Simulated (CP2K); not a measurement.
# GeBr2 (SMILES [Br][Ge][Br]): PM6

What is the vertical ionisation energy of GeBr2 at PM6? 

Program for the calculation: CP2K 2026.2.

1 further run of the same task is left out (set aside as unsound or not needed).

**1. Starting point**

GeBr2: 3 atoms, total charge 0, spin state singlet. SMILES: `[Br][Ge][Br]`. The shape comes from GFN2-xTB, which is rough for such elements, and wasn't checked as a minimum.

Bond lengths: Br1–Ge2 2.362 Å, Ge2–Br3 2.362 Å. Angles: Br1–Ge2–Br3 100.8°.

**2. A single-point energy at PM6**

job.inp

```
&GLOBAL
  PROJECT_NAME job
  RUN_TYPE ENERGY
  PRINT_LEVEL MEDIUM
&END GLOBAL
&FORCE_EVAL
  METHOD QS
  &DFT
    # Quickstep
    &QS
      METHOD PM6
      EPS_DEFAULT 1.0E-10
      &SE
        &COULOMB
          CUTOFF [angstrom] 50
          RC_RANGE [angstrom] 0
        &END COULOMB
        &EXCHANGE
          CUTOFF [angstrom] 50
          RC_RANGE [angstrom] 0
        &END EXCHANGE
      &END SE
    &END QS
    # no periodic images
    &POISSON
      PERIODIC NONE
      POISSON_SOLVER ANALYTIC
    &END POISSON
    &SCF
      SCF_GUESS ATOMIC
      EPS_SCF 1.0E-06
      MAX_SCF 50
      &OT
        MINIMIZER DIIS
        PRECONDITIONER FULL_SINGLE_INVERSE
      &END OT
      &OUTER_SCF
        EPS_SCF 1.0E-06
        MAX_SCF 5
      &END OUTER_SCF
    &END SCF
    &PRINT
      &MOMENTS
        PERIODIC F
        REFERENCE COM
        MAX_MOMENT 1
      &END MOMENTS
      &MO_CUBES
        NLUMO 3
        NHOMO -1
        WRITE_CUBE F
      &END MO_CUBES
      &HIRSHFELD OFF
      &END HIRSHFELD
    &END PRINT
  &END DFT
  &SUBSYS
    # box in angstrom
    &CELL
      ABC 12.1 13.3 10.7
      PERIODIC NONE
    &END CELL
    &COORD
      Br    -0.282970     1.819100    -0.419620
      Ge    -0.904440    -0.361520     0.240610
      Br     1.187410    -1.457580     0.179010
    &END COORD
    &TOPOLOGY
      &CENTER_COORDINATES
      &END CENTER_COORDINATES
    &END TOPOLOGY
  &END SUBSYS
&END FORCE_EVAL
```

The run is started by

```
$ OMP_NUM_THREADS=1 cp2k.psmp -i job.inp -o job.out
```

What it wrote:

```text
CP2K| version string:                                       CP2K version 2026.2
[...]
 GLOBAL| Method name                                                        CP2K
[...]
 GLOBAL| Run type                                                         ENERGY
[...]
                             - Atoms:                                          3
[...]
                             - Spherical basis functions:                     22
[...]
 Number of electrons:                                                         18
[...]
     1 OT DIIS     0.80E-01    0.0     0.30971879       -18.4168460704 -1.84E+01
[...]
    37 OT DIIS     0.80E-01    0.0     0.00000091       -19.7298641356 -3.61E-11
  *** SCF run converged in    37 steps ***
  Core-core repulsion energy [eV]:                            444.89337235412307
  Core Hamiltonian energy [eV]:                              -832.12843544794680
  Two-electron integral energy [eV]:                         -299.28368667419574
  Electronic energy [eV]:                                    -981.77027878504464
  Total energy [eV]:                                         -536.87690643092162
  Atomic reference energy [eV]:                               536.79461213290801
  Heat of formation [kcal/mol]:                                -1.89775174599353
[...]
 SE_DIPOLE| Moment [Debye]          2.05830332       0.81733497      -0.54616338
 SE_DIPOLE| Derivative [a.u.]       0.00000000       0.00000000       0.00000000
 *** WARNING in qs_scf_post_se.F:140 :: Printing of MO cube files not ***
 *** implemented for Semi-Empirical method.                           ***
 ENERGY| Total FORCE_EVAL ( QS ) energy [hartree]            -19.729864135578197
[...]
```

Run time: 1.5 s. Hardware: 1 thread of Intel Xeon Platinum 8488C (Sapphire Rapids), shared host; peak memory 0.18 GiB.

**3. The doublet cation**

run.inp

```
&GLOBAL
   PROJECT_NAME run
   RUN_TYPE ENERGY
   PRINT_LEVEL MEDIUM
&END GLOBAL

&FORCE_EVAL
   METHOD Quickstep
   &DFT
      CHARGE 1
      MULTIPLICITY 2
      UNRESTRICTED_KOHN_SHAM T
      &QS
         METHOD PM6
         EPS_DEFAULT 1.0E-10
         &SE
            &COULOMB
               CUTOFF [angstrom] 50
               RC_RANGE [angstrom] 0
            &END COULOMB
            &EXCHANGE
               CUTOFF [angstrom] 50
               RC_RANGE [angstrom] 0
            &END EXCHANGE
         &END SE
      &END QS
      &POISSON
         PERIODIC NONE
         POISSON_SOLVER ANALYTIC
      &END POISSON
      &SCF
         SCF_GUESS ATOMIC
         EPS_SCF 1.0E-06
         MAX_SCF 150
         ADDED_MOS 2
         &DIAGONALIZATION
            ALGORITHM STANDARD
         &END DIAGONALIZATION
         &MIXING
            METHOD DIRECT_P_MIXING
            ALPHA 0.4
         &END MIXING
      &END SCF
      &PRINT
         &MOMENTS
            PERIODIC F
            REFERENCE COM
            MAX_MOMENT 1
         &END MOMENTS
         &MO ON
            ENERGIES T
            OCCUPATION_NUMBERS T
            NDIGITS 6
            &EACH
               QS_SCF 0
            &END EACH
            ADD_LAST NUMERIC
         &END MO
         &HIRSHFELD OFF
         &END HIRSHFELD
      &END PRINT
   &END DFT
   &SUBSYS
      &CELL
         ABC [angstrom] 12.1 13.3 10.7
         PERIODIC NONE
      &END CELL
      &COORD
         Br    -0.282970     1.819100    -0.419620
         Ge    -0.904440    -0.361520     0.240610
         Br     1.187410    -1.457580     0.179010
      &END COORD
      &TOPOLOGY
         &CENTER_COORDINATES
         &END CENTER_COORDINATES
      &END TOPOLOGY
   &END SUBSYS
&END FORCE_EVAL
```

The run is started by

```
$ OMP_NUM_THREADS=1 cp2k.psmp -i run.inp > run.out 2>&1
```

What it wrote:

```text
CP2K| version string:                                       CP2K version 2026.2
[...]
 GLOBAL| Method name                                                        CP2K
[...]
 GLOBAL| Run type                                                         ENERGY
[...]
                             - Atoms:                                          3
[...]
                             - Spherical basis functions:                     22
[...]
 Number of electrons:                                                          9
[...]
     1 P_Mix/Diag. 0.40E+00    0.0     0.50480863       -19.8537129394 -1.99E+01
[...]
    21 DIIS/Diag.  0.15E-06    0.0     0.00000024       -19.3907706832 -1.59E-12
  *** SCF run converged in    21 steps ***
  Core-core repulsion energy [eV]:                            444.89337235412307
  Core Hamiltonian energy [eV]:                              -792.73621222087741
  Two-electron integral energy [eV]:                         -359.61372893768680
  Electronic energy [eV]:                                    -972.54307668972081
  Total energy [eV]:                                         -527.64970433559779
  Atomic reference energy [eV]:                               536.79461213290801
  Heat of formation [kcal/mol]:                               210.88660038668453
[...]
 SE_DIPOLE| Moment [Debye]          4.10462855       1.63720500      -1.09107010
 SE_DIPOLE| Derivative [a.u.]       0.00000000       0.00000000       0.00000000
 ENERGY| Total FORCE_EVAL ( QS ) energy [hartree]            -19.390770683221469
[...]
```

It took 1.1 s on 1 thread of Intel Xeon Platinum 8488C (Sapphire Rapids), shared host; peak memory 0.18 GiB.

**4. What came out**

At PM6:

| quantity | value |
| --- | --- |
| singlet GeBr2: total energy | -19.72986 Eh |
| singlet GeBr2: dipole moment | 2.28 D |
| singlet GeBr2: heat of formation | -1.9 kcal/mol |
| doublet cation: total energy | -19.39077 Eh |
| doublet cation: HOMO energy (highest over α and β) | -14.97 eV |
| doublet cation: LUMO energy (lowest over α and β) | -9.09 eV |
| doublet cation: heat of formation | 210.9 kcal/mol |
| vertical ionisation energy (to the doublet cation) | 9.227 eV |

**Reading.** The vertical ionisation energy comes to 9.23 eV (213 kcal/mol).
